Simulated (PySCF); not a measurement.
# NaSn (quartet): changing the method, part 4 of 4

PySCF 2.14.0; each run moves one setting of the base script, with the edits that it forces. Earlier steps stand in the parts before.

### 8 Active space 5 electrons in 4 orbitals

Variant 6 changes active space: 3 electrons in 4 orbitals → 5 electrons in 4 orbitals.

File input.py:

```python
from pyscf import gto, scf, mcscf, mrpt

mol = gto.M(
    atom='Na 0 0 0; Sn 0 0 2.925',
    basis='def2-svp',
    ecp={'Sn': 'def2-svp'},
    charge=0,
    spin=3,
    verbose=4,
)
mf = scf.ROHF(mol)
mf.kernel()
mc = mcscf.CASSCF(mf, 4, 5)
mc.kernel()
mc.analyze()
mrpt.NEVPT(mc).kernel()
mf.dip_moment()
print('orbital energies (hartree):', mf.mo_energy[..., max(0, mol.nelec[1]-3):mol.nelec[0]+3].round(4))
```

On the command line:

```
> OMP_NUM_THREADS=1 python input.py
```

The program printed:

```text
[... 36 set-up lines left out, the same as in an earlier log ...]
init E= -351.862695262472
  HOMO = -0.667794340721225  LUMO = -0.283771501467967  gap/eV = 10.44979
cycle= 1 E= -374.609647495274  delta_E= -22.7  |g|= 1.32  |ddm|=  4.4

WARN: HOMO 0.130777552994802 >= LUMO 0.0494584927114712

cycle= 2 E= -374.833492294593  delta_E= -0.224  |g|= 0.739  |ddm|= 4.16
  HOMO = -0.0595463370968332  LUMO = -0.00398335688014129  gap/eV = 1.51195
cycle= 3 E= -375.143011799079  delta_E= -0.31  |g|= 0.105  |ddm|= 3.02
  HOMO = -0.0448869000506376  LUMO = -0.0108079869374921  gap/eV = 0.92733
cycle= 4 E= -375.15474209636  delta_E= -0.0117  |g|= 0.0376  |ddm|= 0.386
  HOMO = -0.0595983724137665  LUMO = 0.0026270372442454  gap/eV = 1.69324
cycle= 5 E= -375.15609162274  delta_E= -0.00135  |g|= 0.00909  |ddm|= 0.0862
  HOMO = -0.0609911626772161  LUMO = 0.0016126937074219  gap/eV = 1.70354
cycle= 6 E= -375.156194583951  delta_E= -0.000103  |g|= 0.00219  |ddm|= 0.0275
  HOMO = -0.060303838058206  LUMO = 0.00135834563247528  gap/eV = 1.67791
cycle= 7 E= -375.156201244956  delta_E= -6.66e-06  |g|= 0.000485  |ddm|= 0.00833
  HOMO = -0.0603146444709705  LUMO = 0.00140917109622762  gap/eV = 1.67959
cycle= 8 E= -375.156202080842  delta_E= -8.36e-07  |g|= 0.000257  |ddm|= 0.00175
  HOMO = -0.0602448955502351  LUMO = 0.00134996632530715  gap/eV = 1.67608
cycle= 9 E= -375.156202461965  delta_E= -3.81e-07  |g|= 0.000107  |ddm|= 0.00185
  HOMO = -0.0602505401885024  LUMO = 0.00134063070688484  gap/eV = 1.67598
cycle= 10 E= -375.156202539006  delta_E= -7.7e-08  |g|= 3.93e-05  |ddm|= 0.000803
  HOMO = -0.0602339688243813  LUMO = 0.00133128127291116  gap/eV = 1.67528
cycle= 11 E= -375.156202544755  delta_E= -5.75e-09  |g|= 7.96e-06  |ddm|= 0.000327
  HOMO = -0.0602334980426457  LUMO = 0.00133195477059189  gap/eV = 1.67528
cycle= 12 E= -375.156202544973  delta_E= -2.18e-10  |g|= 1.97e-06  |ddm|= 4.39e-05
  HOMO = -0.0602348031570689  LUMO = 0.00133299381560903  gap/eV = 1.67535
Extra cycle  E= -375.15620254498  delta_E= -7.22e-12  |g|= 1.01e-06  |ddm|= 1.09e-05
converged SCF energy = -375.15620254498

******** <class 'pyscf.mcscf.mc1step.CASSCF'> ********
CAS (4e+1e, 4o), ncore = 14, nvir = 23
max_cycle_macro = 50
max_cycle_micro = 4
conv_tol = 1e-07
conv_tol_grad = None
orbital rotation max_stepsize = 0.02
orbital rotation threshold for CI restart = 0.01
augmented hessian ah_max_cycle = 30
augmented hessian ah_conv_tol = 1e-12
augmented hessian ah_linear dependence = 1e-14
augmented hessian ah_level shift = 1e-08
augmented hessian ah_start_tol = 2.5
augmented hessian ah_start_cycle = 3
augmented hessian ah_grad_trust_region = 3
kf_trust_region = 3
kf_interval = 4
ci_response_space = 4
ci_grad_trust_region = 3
with_dep4 0
natorb = False
canonicalization = True
sorting_mo_energy = False
ao2mo_level = 2
internal_rotation = False
******** <class 'pyscf.fci.direct_spin1.FCISolver'> ********
max. cycles = 50
conv_tol = 1e-08
davidson only = False
linear dependence = 1e-12
level shift = 0.001
max iter space = 12
nroots = 1
pspace_size = 400
spin = None
CASCI E = -375.156202544981  S^2 = 3.7500000
Set conv_tol_grad to 0.000316228
macro iter   1 (  1 JK    1 micro), CASSCF E = -375.156202544981  dE =  0.00000000e+00  S^2 = 3.7500000
               |grad[o]|=8.88e-07  |grad[c]|=2.49e-14  |ddm|=    0  |maxRot[o]|=    0
1-step CASSCF converged in   1 macro (  1 JK   1 micro) steps
CASSCF canonicalization
Density matrix diagonal elements [2. 1. 1. 1.]
CASSCF energy = -375.156202544981
CASCI E = -375.156202544981  E(CI) = -4.21425647168826  S^2 = 3.7500000
Natural occ [2. 1. 1. 1.]
Natural orbital (expansion on meta-Lowdin AOs) in CAS space
               #1        #2        #3        #4
0 Na 1s          0.00061   0.00000  -0.00000  -0.00088
0 Na 2s          0.00400   0.00000  -0.00000  -0.00537
0 Na 3s          0.25801   0.00000  -0.00000  -0.58443
0 Na 4s         -0.02062  -0.00000   0.00000   0.13290
0 Na 2px        -0.00000   0.00064   0.00014   0.00000
0 Na 2py        -0.00000   0.00014  -0.00064   0.00000
0 Na 2pz        -0.00252  -0.00000   0.00000   0.00115
0 Na 3px        -0.00000   0.28679   0.06173   0.00000
0 Na 3py        -0.00000   0.06173  -0.28679   0.00000
0 Na 3pz         0.03825   0.00000  -0.00000  -0.29224
0 Na 3dxy       -0.00000  -0.00000   0.00000   0.00000
0 Na 3dyz       -0.00000   0.03843  -0.17854   0.00000
0 Na 3dz^2       0.01414   0.00000  -0.00000  -0.14703
0 Na 3dxz       -0.00000   0.17854   0.03843   0.00000
0 Na 3dx2-y2     0.00000   0.00000   0.00000  -0.00000
1 Sn 4s          0.02422  -0.00000   0.00000   0.00405
1 Sn 5s         -0.95760   0.00000  -0.00000  -0.21885
1 Sn 6s          0.03839   0.00000  -0.00000  -0.08270
1 Sn 7s          0.08625  -0.00000   0.00000   0.07571
1 Sn 4px        -0.00243  -0.00000   0.00000   0.03346
1 Sn 4py        -0.00000  -0.09197  -0.01980  -0.00000
1 Sn 4pz         0.00000   0.01980  -0.09197   0.00000
1 Sn 5px        -0.01960  -0.00000   0.00000   0.17945
1 Sn 5py        -0.00000   0.03830   0.00824   0.00000
1 Sn 5pz         0.00000  -0.00824   0.03830  -0.00000
1 Sn 6px         0.01157   0.00000  -0.00000  -0.15053
1 Sn 6py         0.00000   0.91113   0.19613   0.00000
1 Sn 6pz         0.00000  -0.19613   0.91113  -0.00000
1 Sn 7px        -0.06285  -0.00000   0.00000   0.64533
1 Sn 7py        -0.00000   0.03007   0.00647   0.00000
1 Sn 7pz        -0.00000   0.00647  -0.03007   0.00000
1 Sn 4dxy       -0.00000   0.00463  -0.02150   0.00000
1 Sn 4dyz       -0.01219  -0.00000   0.00000   0.02849
1 Sn 4dz^2       0.00000  -0.02150  -0.00463  -0.00000
1 Sn 4dxz       -0.00000   0.00000   0.00000   0.00000
1 Sn 4dx2-y2     0.00000  -0.00000   0.00000   0.00000
1 Sn 5dxy        0.00000   0.00252  -0.01169   0.00000
1 Sn 5dyz        0.01447  -0.00000   0.00000   0.00221
1 Sn 5dz^2      -0.00000  -0.01169  -0.00252  -0.00000
1 Sn 5dxz       -0.00000  -0.00000  -0.00000  -0.00000
1 Sn 5dx2-y2     0.00000  -0.00000  -0.00000   0.00000
<mo_coeff-mcscf|mo_coeff-hf>  1      1        1.00000000
<mo_coeff-mcscf|mo_coeff-hf>  2      2        1.00000000
<mo_coeff-mcscf|mo_coeff-hf>  3      3        1.00000000
<mo_coeff-mcscf|mo_coeff-hf>  4      4        1.00000000
<mo_coeff-mcscf|mo_coeff-hf>  5      5        1.00000000
<mo_coeff-mcscf|mo_coeff-hf>  6      6        1.00000000
<mo_coeff-mcscf|mo_coeff-hf>  7      7        1.00000000
<mo_coeff-mcscf|mo_coeff-hf>  8      8        1.00000000
<mo_coeff-mcscf|mo_coeff-hf>  9      9        1.00000000
<mo_coeff-mcscf|mo_coeff-hf>  10     10       1.00000000
<mo_coeff-mcscf|mo_coeff-hf>  11     11       1.00000000
<mo_coeff-mcscf|mo_coeff-hf>  12     12       1.00000000
<mo_coeff-mcscf|mo_coeff-hf>  13     13       0.99998581
<mo_coeff-mcscf|mo_coeff-hf>  14     14       0.99998581
<mo_coeff-mcscf|mo_coeff-hf>  15     15       1.00000000
<mo_coeff-mcscf|mo_coeff-hf>  16     16       1.00000000
<mo_coeff-mcscf|mo_coeff-hf>  17     17       1.00000000
<mo_coeff-mcscf|mo_coeff-hf>  18     18       1.00000000
<mo_coeff-mcscf|mo_coeff-hf>  19     19       1.00000000
<mo_coeff-mcscf|mo_coeff-hf>  20     20       1.00000000
<mo_coeff-mcscf|mo_coeff-hf>  21     21       1.00000000
<mo_coeff-mcscf|mo_coeff-hf>  22     22       1.00000000
<mo_coeff-mcscf|mo_coeff-hf>  23     23       1.00000000
<mo_coeff-mcscf|mo_coeff-hf>  24     24       0.99814390
<mo_coeff-mcscf|mo_coeff-hf>  25     25       0.99814390
<mo_coeff-mcscf|mo_coeff-hf>  26     26       1.00000000
<mo_coeff-mcscf|mo_coeff-hf>  27     27       1.00000000
<mo_coeff-mcscf|mo_coeff-hf>  28     28       1.00000000
<mo_coeff-mcscf|mo_coeff-hf>  29     29       1.00000000
<mo_coeff-mcscf|mo_coeff-hf>  30     30       1.00000000
<mo_coeff-mcscf|mo_coeff-hf>  31     31       1.00000000
<mo_coeff-mcscf|mo_coeff-hf>  32     32       1.00000000
<mo_coeff-mcscf|mo_coeff-hf>  33     33       0.99988985
<mo_coeff-mcscf|mo_coeff-hf>  34     34       0.99988985
<mo_coeff-mcscf|mo_coeff-hf>  35     35       1.00000000
<mo_coeff-mcscf|mo_coeff-hf>  36     36       1.00000000
<mo_coeff-mcscf|mo_coeff-hf>  37     37       1.00000000
<mo_coeff-mcscf|mo_coeff-hf>  38     38       1.00000000
<mo_coeff-mcscf|mo_coeff-hf>  39     39       1.00000000
<mo_coeff-mcscf|mo_coeff-hf>  40     40       1.00000000
<mo_coeff-mcscf|mo_coeff-hf>  41     41       1.00000000
** Largest CI components **
  [alpha occ-orbitals] [beta occ-orbitals]            CI coefficient
  [0 1 2 3]            [0]                             0.999999999999
 ** Mulliken pop on meta-lowdin orthogonal AOs  **
 ** Mulliken pop  **
pop of  0 Na 1s           2.00000
pop of  0 Na 2s           1.99951
pop of  0 Na 3s           0.47799
pop of  0 Na 4s           0.02324
pop of  0 Na 2px          1.99998
pop of  0 Na 2py          1.99998
pop of  0 Na 2pz          1.99983
pop of  0 Na 3px          0.09077
pop of  0 Na 3py          0.09077
pop of  0 Na 3pz          0.09503
pop of  0 Na 3dxy         0.00000
pop of  0 Na 3dyz         0.04765
pop of  0 Na 3dz^2        0.04245
pop of  0 Na 3dxz         0.04765
pop of  0 Na 3dx2-y2      0.00085
pop of  1 Sn 4s           1.79181
pop of  1 Sn 5s           1.88199
pop of  1 Sn 6s           0.08184
pop of  1 Sn 7s           0.15430
pop of  1 Sn 4px          0.02611
pop of  1 Sn 4py          0.40139
pop of  1 Sn 4pz          0.40139
pop of  1 Sn 5px          1.80123
pop of  1 Sn 5py          1.60872
pop of  1 Sn 5pz          1.60872
pop of  1 Sn 6px          0.15719
pop of  1 Sn 6py          0.86911
pop of  1 Sn 6pz          0.86911
pop of  1 Sn 7px          0.48939
pop of  1 Sn 7py          0.00129
pop of  1 Sn 7pz          0.00129
pop of  1 Sn 4dxy         1.75817
pop of  1 Sn 4dyz         1.75871
pop of  1 Sn 4dz^2        1.75817
pop of  1 Sn 4dxz         1.75937
pop of  1 Sn 4dx2-y2      1.99893
pop of  1 Sn 5dxy         0.22291
pop of  1 Sn 5dyz         0.21939
pop of  1 Sn 5dz^2        0.22291
pop of  1 Sn 5dxz         0.23979
pop of  1 Sn 5dx2-y2      0.00107
 ** Mulliken atomic charges  **
charge of    0Na =      0.08431
charge of    1Sn =     -0.08431
Mulliken spin population analysis on meta-Lowdin AOs:
 ** Mulliken pop on meta-lowdin orthogonal AOs  **
 ** Mulliken pop  **
pop of  0 Na 1s           0.00000
pop of  0 Na 2s           0.00003
pop of  0 Na 3s           0.34156
pop of  0 Na 4s           0.01766
pop of  0 Na 2px          0.00000
pop of  0 Na 2py          0.00000
pop of  0 Na 2pz          0.00000
pop of  0 Na 3px          0.08606
pop of  0 Na 3py          0.08606
pop of  0 Na 3pz          0.08540
pop of  0 Na 3dxy         0.00000
pop of  0 Na 3dyz         0.03335
pop of  0 Na 3dz^2        0.02162
pop of  0 Na 3dxz         0.03335
pop of  0 Na 3dx2-y2      0.00000
pop of  1 Sn 4s           0.00002
pop of  1 Sn 5s           0.04789
pop of  1 Sn 6s           0.00684
pop of  1 Sn 7s           0.00573
pop of  1 Sn 4px          0.00112
pop of  1 Sn 4py          0.00885
pop of  1 Sn 4pz          0.00885
pop of  1 Sn 5px          0.03220
pop of  1 Sn 5py          0.00153
pop of  1 Sn 5pz          0.00153
pop of  1 Sn 6px          0.02266
pop of  1 Sn 6py          0.86863
pop of  1 Sn 6pz          0.86863
pop of  1 Sn 7px          0.41645
pop of  1 Sn 7py          0.00095
pop of  1 Sn 7pz          0.00095
pop of  1 Sn 4dxy         0.00048
pop of  1 Sn 4dyz         0.00081
pop of  1 Sn 4dz^2        0.00048
pop of  1 Sn 4dxz        -0.00000
pop of  1 Sn 4dx2-y2      0.00000
pop of  1 Sn 5dxy         0.00014
pop of  1 Sn 5dyz         0.00000
pop of  1 Sn 5dz^2        0.00014
pop of  1 Sn 5dxz         0.00000
pop of  1 Sn 5dx2-y2      0.00000
 ** Mulliken atomic charges  **
charge of    0Na =     10.29490
charge of    1Sn =     19.70510
spop of 0 Na 1s         0.00000
spop of 0 Na 2s         0.00003
spop of 0 Na 3s         0.34156
spop of 0 Na 4s         0.01766
spop of 0 Na 2px        0.00000
spop of 0 Na 2py        0.00000
spop of 0 Na 2pz        0.00000
spop of 0 Na 3px        0.08606
spop of 0 Na 3py        0.08606
spop of 0 Na 3pz        0.08540
spop of 0 Na 3dxy       0.00000
spop of 0 Na 3dyz       0.03335
spop of 0 Na 3dz^2      0.02162
spop of 0 Na 3dxz       0.03335
spop of 0 Na 3dx2-y2    0.00000
spop of 1 Sn 4s         0.00002
spop of 1 Sn 5s         0.04789
spop of 1 Sn 6s         0.00684
spop of 1 Sn 7s         0.00573
spop of 1 Sn 4px        0.00112
spop of 1 Sn 4py        0.00885
spop of 1 Sn 4pz        0.00885
spop of 1 Sn 5px        0.03220
spop of 1 Sn 5py        0.00153
spop of 1 Sn 5pz        0.00153
spop of 1 Sn 6px        0.02266
spop of 1 Sn 6py        0.86863
spop of 1 Sn 6pz        0.86863
spop of 1 Sn 7px        0.41645
spop of 1 Sn 7py        0.00095
spop of 1 Sn 7pz        0.00095
spop of 1 Sn 4dxy       0.00048
spop of 1 Sn 4dyz       0.00081
spop of 1 Sn 4dz^2      0.00048
spop of 1 Sn 4dxz      -0.00000
spop of 1 Sn 4dx2-y2    0.00000
spop of 1 Sn 5dxy       0.00014
spop of 1 Sn 5dyz       0.00000
spop of 1 Sn 5dz^2      0.00014
spop of 1 Sn 5dxz       0.00000
spop of 1 Sn 5dx2-y2    0.00000
Mulliken atomic spins:
spin of  0Na =      0.70510
spin of  1Sn =      2.29490

******** <class 'pyscf.mrpt.nevpt2.NEVPT'> ********
NEVPT2 (4e+1e, 4o), ncore = 14, nvir = 23
root = 0

WARN: Active orbitals [0] (occs = [2.]) are canonicalized with core orbitals

Natural occ [2. 1. 1. 1.]
Natural orbital (expansion on meta-Lowdin AOs) in CAS space
               #1        #2        #3        #4
0 Na 1s          0.00061   0.00000  -0.00000  -0.00088
0 Na 2s          0.00400   0.00000  -0.00000  -0.00537
0 Na 3s          0.25801   0.00000  -0.00000  -0.58443
0 Na 4s         -0.02062  -0.00000   0.00000   0.13290
0 Na 2px         0.00000   0.00064   0.00014   0.00000
0 Na 2py         0.00000   0.00014  -0.00064   0.00000
0 Na 2pz        -0.00252  -0.00000   0.00000   0.00115
0 Na 3px        -0.00000   0.28679   0.06173   0.00000
0 Na 3py        -0.00000   0.06173  -0.28679   0.00000
0 Na 3pz         0.03825   0.00000  -0.00000  -0.29224
0 Na 3dxy       -0.00000  -0.00000   0.00000   0.00000
0 Na 3dyz       -0.00000   0.03843  -0.17854   0.00000
0 Na 3dz^2       0.01414   0.00000  -0.00000  -0.14703
0 Na 3dxz       -0.00000   0.17854   0.03843   0.00000
0 Na 3dx2-y2     0.00000   0.00000   0.00000  -0.00000
1 Sn 4s          0.02422  -0.00000   0.00000   0.00405
1 Sn 5s         -0.95760   0.00000  -0.00000  -0.21885
1 Sn 6s          0.03839   0.00000  -0.00000  -0.08270
1 Sn 7s          0.08625  -0.00000   0.00000   0.07571
1 Sn 4px        -0.00243  -0.00000   0.00000   0.03346
1 Sn 4py        -0.00000  -0.09197  -0.01980  -0.00000
1 Sn 4pz        -0.00000   0.01980  -0.09197   0.00000
1 Sn 5px        -0.01960  -0.00000   0.00000   0.17945
1 Sn 5py        -0.00000   0.03830   0.00824   0.00000
1 Sn 5pz         0.00000  -0.00824   0.03830  -0.00000
1 Sn 6px         0.01157   0.00000  -0.00000  -0.15053
1 Sn 6py         0.00000   0.91113   0.19613   0.00000
1 Sn 6pz         0.00000  -0.19613   0.91113  -0.00000
1 Sn 7px        -0.06285  -0.00000   0.00000   0.64533
1 Sn 7py        -0.00000   0.03007   0.00647   0.00000
1 Sn 7pz        -0.00000   0.00647  -0.03007   0.00000
1 Sn 4dxy       -0.00000   0.00463  -0.02150   0.00000
1 Sn 4dyz       -0.01219  -0.00000   0.00000   0.02849
1 Sn 4dz^2      -0.00000  -0.02150  -0.00463  -0.00000
1 Sn 4dxz       -0.00000   0.00000   0.00000   0.00000
1 Sn 4dx2-y2     0.00000  -0.00000   0.00000   0.00000
1 Sn 5dxy        0.00000   0.00252  -0.01169   0.00000
1 Sn 5dyz        0.01447  -0.00000   0.00000   0.00221
1 Sn 5dz^2      -0.00000  -0.01169  -0.00252  -0.00000
1 Sn 5dxz       -0.00000  -0.00000  -0.00000  -0.00000
1 Sn 5dx2-y2     0.00000  -0.00000  -0.00000   0.00000
<CAS-nat-orb|mo-hf>  15     15       1.00000000
<CAS-nat-orb|mo-hf>  16     17       0.56192196
<CAS-nat-orb|mo-hf>  16     18       0.82719025
<CAS-nat-orb|mo-hf>  17     17       0.82719025
<CAS-nat-orb|mo-hf>  17     18      -0.56192196
<CAS-nat-orb|mo-hf>  18     16       1.00000000
Sr    (-1)',   E = -0.02498791056565
Si    (+1)',   E = -0.00000366939326
Sijrs (0)  ,   E = -0.02570178392642
Sijr  (+1) ,   E = -0.00242046928015
Srsi  (-1) ,   E = -0.01171700533850
Srs   (-2) ,   E = -0.02101586969696
Sij   (+2) ,   E = -0.00005260201278
Sir   (0)' ,   E = -0.00424436387647
Nevpt2 Energy = -0.090143674090200
Dipole moment(X, Y, Z, Debye): -0.00000, -0.00000, -8.36461
orbital energies (hartree): [-1.235  -1.235  -0.46   -0.0886 -0.0602 -0.0602  0.0013  0.0788  0.0788]
```

Wall time 1.5 s (1 thread of Arm Neoverse V1, shared host).

Result: E(SCF) = -375.156203 Eh (no change), 12 cycles, E(CAS) − E(SCF) = 0.00000 Eh, NEVPT2 = -0.09014 Eh, μ = 8.36 D (of the SCF density).

Natural occupations of the active orbitals: 2.00, 1.00, 1.00, 1.00. All lie within 0.1 of a whole number.

### 9 Side by side

What follows sums up all 4 parts.

```
                                   run  E(SCF) (hartree)  from base (eV)  cycles  gap, α spin (eV)  SCF dipole (D)                                                                 after the SCF
                                  base       -375.156203               0      12               n/a            8.36  NEVPT2 correlation -2.493 eV (from the SCF energy, the CASSCF gain included)
                           mn15 (ROKS)       -375.945420  not comparable      11               n/a            7.27                                                                           n/a
                             MP2 (UHF)       -375.158306         -0.0572      11              5.73            8.28                                        MP2 correlation -1.919 eV, core frozen
                        lc_wpbe (ROKS)       -376.459960  not comparable      10               n/a            8.20                                                                           n/a
                                   RHF       -375.156203          0.0000      12               n/a            8.36  NEVPT2 correlation -2.493 eV (from the SCF energy, the CASSCF gain included)
                           wb97 (ROKS)       -376.501126  not comparable      11               n/a            8.23                                                                           n/a
active space 5 electrons in 4 orbitals       -375.156203          0.0000      12               n/a            8.36  NEVPT2 correlation -2.453 eV (from the SCF energy, the CASSCF gain included)
```

Wall time on 1 thread of Arm Neoverse V1, shared host, start-up included: base 1.5 s; mn15 (ROKS) 8.1 s; MP2 (UHF) 1.1 s; lc_wpbe (ROKS) 5.4 s; RHF 1.5 s; wb97 (ROKS) 4.5 s; active space 5 electrons in 4 orbitals 1.5 s.

In words: No change of the SCF energy comes from RHF. Total energies of different functionals can't be compared with each other; differences within one functional can. The dearest run is “mn15 (ROKS)”, at 8.1 s against 1.5 s.
